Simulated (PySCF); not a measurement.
# BNH2Cl2 (SMILES NB(Cl)Cl) at HF/cc-pVTZ (density fitting with cc-pvdz-jkfit)

What is the vertical ionisation energy of BNH2Cl2 at HF/cc-pVTZ (density fitting with cc-pvdz-jkfit)? 

Program for the calculation: PySCF 2.14.0.

2 further runs of the same task are left out: 2 set aside as unsound or not needed.

### Step 1. Starting point

BNH2Cl2 has 6 atoms, charge 0, and is taken as a singlet. As SMILES, `NB(Cl)Cl`. Geometry: relaxed at PBE0-D4/def2-TZVP.

Bond lengths: N1–B2 1.384 Å, B2–Cl3 1.761 Å, B2–Cl4 1.761 Å, N1–H5 1.005 Å, N1–H6 1.005 Å. Angles: N1–B2–Cl3 120.3°, N1–B2–Cl4 120.3°, Cl3–B2–Cl4 119.5°, B2–N1–H5 122.3°, B2–N1–H6 122.3°, H5–N1–H6 115.3°.

### Step 2. The energy at HF/cc-pVTZ (density fitting with cc-pvdz-jkfit)

The input, input.py:

```python
# NB(Cl)Cl
from pyscf import gto

mol = gto.M(
    atom='''
N        0.479500       0.537500       0.353200
B       -0.329000      -0.400500      -0.264400
Cl      -2.038200      -0.065500      -0.525000
Cl       0.342900      -1.939100      -0.796300
H        1.458300       0.378700       0.517300
H        0.128700       1.425000       0.668800
''',
    max_memory=1860,
    verbose=3,
    basis='cc-pvtz',
)

myscf = mol.RHF()
myscf = myscf.density_fit(auxbasis='cc-pvdz-jkfit')
myscf.conv_tol = 1e-10
myscf.kernel()
if not myscf.converged:
    myscf = myscf.newton().run(myscf.mo_coeff, myscf.mo_occ)

etot = myscf.e_tot
print('E(%s) = %.9f' % ('HF', etot))
```

Run with:

```
OMP_NUM_THREADS=1 python input.py
```

The log of the run:

```text
converged SCF energy = -999.509611940706
E(HF) = -999.509611941
```

Wall time 2.3 s (1 thread of Arm Neoverse V2, shared host); peak memory 0.19 GiB.

### Step 3. The doublet cation at the same level

The input, run.py:

```python
from pyscf import gto, scf

mol = gto.M(
    atom=[
    ('N', (0.479500, 0.537500, 0.353200)),
    ('B', (-0.329000, -0.400500, -0.264400)),
    ('Cl', (-2.038200, -0.065500, -0.525000)),
    ('Cl', (0.342900, -1.939100, -0.796300)),
    ('H', (1.458300, 0.378700, 0.517300)),
    ('H', (0.128700, 1.425000, 0.668800)),
],
    spin=1,
    verbose=3,
    basis='cc-pvtz',
    charge=1,
    max_memory=1860,
)

myscf = scf.UHF(mol)
myscf = myscf.density_fit(auxbasis='cc-pvdz-jkfit')
myscf.conv_tol = 1e-10
myscf.kernel()
if not myscf.converged:
    myscf = myscf.newton().run(myscf.mo_coeff, myscf.mo_occ)

e_final = myscf.e_tot
print('Final energy', e_final)
```

Run with:

```
OMP_NUM_THREADS=1 python run.py
```

The log of the run:

```text
converged SCF energy = -999.145896062577  <S^2> = 0.76440819  2S+1 = 2.0143567
Final energy -999.1458960625771
```

It took 6 s on 1 thread of Arm Neoverse V2, shared host; peak memory 0.22 GiB.

### Step 4. Results

At HF/cc-pVTZ (density fitting with cc-pvdz-jkfit):

| quantity | value |
| --- | --- |
| singlet BNH2Cl2: total energy | -999.50961 Eh |
| singlet BNH2Cl2: dipole moment | 2.84 D |
| singlet BNH2Cl2: HOMO energy | -11.94 eV |
| singlet BNH2Cl2: LUMO energy | 3.65 eV |
| singlet BNH2Cl2: HOMO–LUMO gap | 15.59 eV |
| doublet cation: total energy | -999.14590 Eh |
| doublet cation: HOMO energy (highest over α and β) | -17.47 eV |
| doublet cation: LUMO energy (lowest over α and β) | -8.14 eV |
| doublet cation: ⟨S²⟩ | 0.764 |
| vertical ionisation energy (to the doublet cation) | 9.897 eV |

**Reading.** Removing an electron at fixed nuclei costs 9.90 eV (955 kJ/mol). The negative HOMO energy of the first species, 11.94 eV, lies 2.05 eV above that difference.
